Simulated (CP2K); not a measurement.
# GFN1-xTB run of GePH3F (SMILES [F][GeH][PH2])

What is the energy difference between two shapes of GePH3F at GFN1-xTB? 

The calculation is run with CP2K 2026.2.

3 further runs of the same task are left out: 1 that didn't finish, 2 set aside as unsound or not needed.

## (1) Starting point

GePH3F has 6 atoms, charge 0, and is taken as a doublet. SMILES: `[F][GeH][PH2]`. The shape comes from GFN2-xTB, which is rough for such elements, and wasn't checked as a minimum. This is one conformer, not always the lowest.

Bond lengths: F1–Ge2 1.814 Å, Ge2–P3 2.404 Å, Ge2–H4 1.622 Å, P3–H5 1.391 Å, P3–H6 1.393 Å. Angles: F1–Ge2–P3 98.7°, F1–Ge2–H4 92.9°, P3–Ge2–H4 106.7°, Ge2–P3–H5 92.2°, Ge2–P3–H6 94.5°, H5–P3–H6 92.5°.

## (2) Energy and gradient at GFN1-xTB

Contents of gas.inp:

```
&GLOBAL
  PROJECT_NAME gas
  RUN_TYPE ENERGY_FORCE
  PRINT_LEVEL MEDIUM
&END

&FORCE_EVAL
  METHOD QUICKSTEP
  &DFT
    MULTIPLICITY 2
    LSD T
    ! Quickstep
    &QS
      METHOD XTB
      EPS_DEFAULT 1.0E-10
      &XTB
        GFN_TYPE 1
        CHECK_ATOMIC_CHARGES F
      &END
    &END
    ! no periodic images
    &POISSON
      PERIODIC NONE
      POISSON_SOLVER ANALYTIC
    &END
    ! SCF settings
    &SCF
      SCF_GUESS ATOMIC
      EPS_SCF 1.0E-06
      MAX_SCF 40
      &OT
        MINIMIZER DIIS
        PRECONDITIONER FULL_SINGLE_INVERSE
      &END
      &OUTER_SCF
        EPS_SCF 1.0E-06
        MAX_SCF 10
      &END
    &END
    &PRINT
      &MOMENTS
        PERIODIC F
        REFERENCE COM
        MAX_MOMENT 1
      &END
      &MO_CUBES
        NLUMO 1
        NHOMO -1
        WRITE_CUBE F
      &END
      &HIRSHFELD OFF
      &END
    &END
  &END
  ! structure
  &SUBSYS
    ! vacuum box
    &CELL
      ABC 18.9 18.9 19.6
      PERIODIC NONE
    &END
    &COORD
      F      8.016100     7.998825    10.206755
      Ge     9.235710     8.823595     9.147075
      P      9.501730    10.851745    10.409985
      H      8.141070     9.135295     7.991305
      H      9.607200    10.154585    11.608695
      H     10.883900    10.901175    10.246105
    &END
  &END
  &PRINT
    &FORCES ON
    &END
  &END
&END
```

Command:

```console
$ OMP_NUM_THREADS=1 cp2k.psmp -i gas.inp > gas.out 2>&1
```

Output (excerpt; [...] marks lines left out):

```text
CP2K| version string:                                       CP2K version 2026.2
[...]
 GLOBAL| Method name                                                        CP2K
[...]
 GLOBAL| Run type                                                   ENERGY_FORCE
[...]
                             - Atoms:                                          6
[...]
                             - Spherical basis functions:                     28
[...]
 Number of electrons:                                                         10
[...]
     1 OT DIIS     0.80E-01    0.0     0.08862600       -10.9028887973 -1.09E+01
[...]
    22 OT DIIS     0.80E-01    0.0     0.00000077       -11.0500392328 -8.10E-11
  *** SCF run converged in    22 steps ***
[...]
 TB_DIPOLE| Moment [Debye]          2.84907095       1.91072703      -0.69539800
 TB_DIPOLE| Derivative [a.u.]       0.00000000       0.00000000       0.00000000
[...]
 ENERGY| Total FORCE_EVAL ( QS ) energy [hartree]            -11.050039232889514
 FORCES| Atomic forces [hartree/bohr]
 FORCES|   Atom     x               y               z               |f|
 FORCES|      1  4.67773389E-03  1.85724612E-03  1.67441446E-05   5.03297505E-03
 FORCES|      2 -2.33219013E-02  2.23785868E-02 -4.63816630E-03   3.26530981E-02
 FORCES|      3 -1.20905750E-03 -2.10540618E-02 -1.17577968E-02   2.41450021E-02
 FORCES|      4  1.91528261E-02 -5.13776946E-03  1.48805738E-02   2.47923153E-02
 FORCES|      5  2.73215454E-04  5.58187805E-05  4.67847222E-04   5.44649836E-04
 FORCES|      6  4.27183339E-04  1.90017961E-03  1.03079798E-03   2.20356816E-03
 FORCES| Sum     2.37440276E-17  2.16840434E-17 -2.25514052E-17
 FORCES| Total atomic force                                       3.92752143E-17
[...]
```

Wall time 0.99 s (1 thread of Arm Neoverse N1, shared host); peak memory 0.15 GiB.

## (3) The distorted shape at the same level

Contents of qs.inp:

```
&GLOBAL
   PROJECT qs
   RUN_TYPE ENERGY_FORCE
   PRINT_LEVEL MEDIUM
&END GLOBAL
&FORCE_EVAL
   METHOD QUICKSTEP
   &DFT
      CHARGE 0
      MULTIPLICITY 2
      UKS T
      # Quickstep
      &QS
         METHOD XTB
         EPS_DEFAULT 1.0E-10
         &XTB
            GFN_TYPE 1
            CHECK_ATOMIC_CHARGES F
         &END XTB
      &END QS
      &POISSON
         PERIODIC NONE
         POISSON_SOLVER ANALYTIC
      &END POISSON
      &SCF
         SCF_GUESS ATOMIC
         EPS_SCF 1.0E-06
         MAX_SCF 40
         &OT ON
            MINIMIZER DIIS
            PRECONDITIONER FULL_SINGLE_INVERSE
         &END OT
         &OUTER_SCF
            EPS_SCF 1.0E-06
            MAX_SCF 10
         &END OUTER_SCF
      &END SCF
      # extra output
      &PRINT
         &MOMENTS
            PERIODIC F
            REFERENCE COM
            MAX_MOMENT 1
         &END MOMENTS
         &MO_CUBES
            NLUMO 1
            NHOMO -1
            WRITE_CUBE F
         &END MO_CUBES
         &HIRSHFELD OFF
         &END HIRSHFELD
      &END PRINT
   &END DFT
   # atoms, cell and kinds
   &SUBSYS
      &CELL
         ABC [angstrom] 18.8 19 19.6
         PERIODIC NONE
      &END CELL
      &COORD
         F      8.000942     7.983589    10.178258
         Ge     9.123920     8.934256     8.930896
         P      9.511441    10.946252    10.361156
         H      8.182234     9.147361     7.994766
         H      9.589127    10.145866    11.605234
         H     10.799058    11.016411    10.164950
      &END COORD
   &END SUBSYS
   &PRINT
      &FORCES ON
      &END FORCES
   &END PRINT
&END FORCE_EVAL
```

Command:

```console
$ OMP_NUM_THREADS=1 cp2k.psmp -i qs.inp -o qs.out
```

Output (excerpt; [...] marks lines left out):

```text
CP2K| version string:                                       CP2K version 2026.2
[...]
 GLOBAL| Method name                                                        CP2K
[...]
 GLOBAL| Run type                                                   ENERGY_FORCE
[...]
                             - Atoms:                                          6
[...]
                             - Spherical basis functions:                     28
[...]
 Number of electrons:                                                         10
[...]
     1 OT DIIS     0.80E-01    0.0     0.09352077       -10.8696654435 -1.09E+01
[...]
    24 OT DIIS     0.80E-01    0.0     0.00000074       -11.0286757684 -1.35E-10
  *** SCF run converged in    24 steps ***
[...]
 TB_DIPOLE| Moment [Debye]          2.66493364       2.35012546      -1.38974195
 TB_DIPOLE| Derivative [a.u.]       0.00000000       0.00000000       0.00000000
[...]
 ENERGY| Total FORCE_EVAL ( QS ) energy [hartree]            -11.028675768470915
 FORCES| Atomic forces [hartree/bohr]
 FORCES|   Atom     x               y               z               |f|
 FORCES|      1  1.08530625E-02  1.04035868E-02 -1.35634047E-02   2.02481982E-02
 FORCES|      2  5.64340876E-02  2.27727209E-03  9.29400809E-02   1.08755923E-01
 FORCES|      3 -5.13845804E-02 -4.03675635E-02  6.39397304E-03   6.56566689E-02
 FORCES|      4 -6.15339097E-02  1.40264405E-02 -5.92137279E-02   8.65414851E-02
 FORCES|      5  2.23388194E-03  1.33047401E-02 -2.33018078E-02   2.69254635E-02
 FORCES|      6  4.33974580E-02  3.55523959E-04 -3.25511359E-03   4.35208171E-02
 FORCES| Sum     2.77555756E-17 -7.91467586E-18 -1.51788304E-16
 FORCES| Total atomic force                                       1.54507939E-16
[...]
```

Run time: 1.1 s. Hardware: 1 thread of Arm Neoverse N1, shared host; peak memory 0.15 GiB.

## (4) What came out

Level: GFN1-xTB.

```
                                                  quantity         value
                                 first shape: total energy  -11.05004 Eh
    first shape: dipole moment (from atomic charges alone)        3.50 D
           first shape: HOMO energy (highest over α and β)      -9.92 eV
                            first shape: dispersion energy  -4.26 kJ/mol
                     first shape: largest force on an atom    1.679 eV/Å
                             distorted shape: total energy  -11.02868 Eh
distorted shape: dipole moment (from atomic charges alone)        3.82 D
       distorted shape: HOMO energy (highest over α and β)      -9.85 eV
                        distorted shape: dispersion energy  -4.24 kJ/mol
                 distorted shape: largest force on an atom    5.592 eV/Å
                    energy change with the atoms displaced      0.581 eV
```

**Reading.** With the atoms displaced the energy rises by 0.58 eV (13.4 kcal/mol). The first shape isn't relaxed at this level, so the change isn't measured from a minimum. The largest force (first shape) is 1.68 eV/Å: the shape isn't a stationary point for this species at this level. The dipole (first shape) comes from point charges on the atoms alone, without atomic dipoles, so it is partial. The dipole (distorted shape) comes from point charges on the atoms alone, without atomic dipoles, so it is partial.
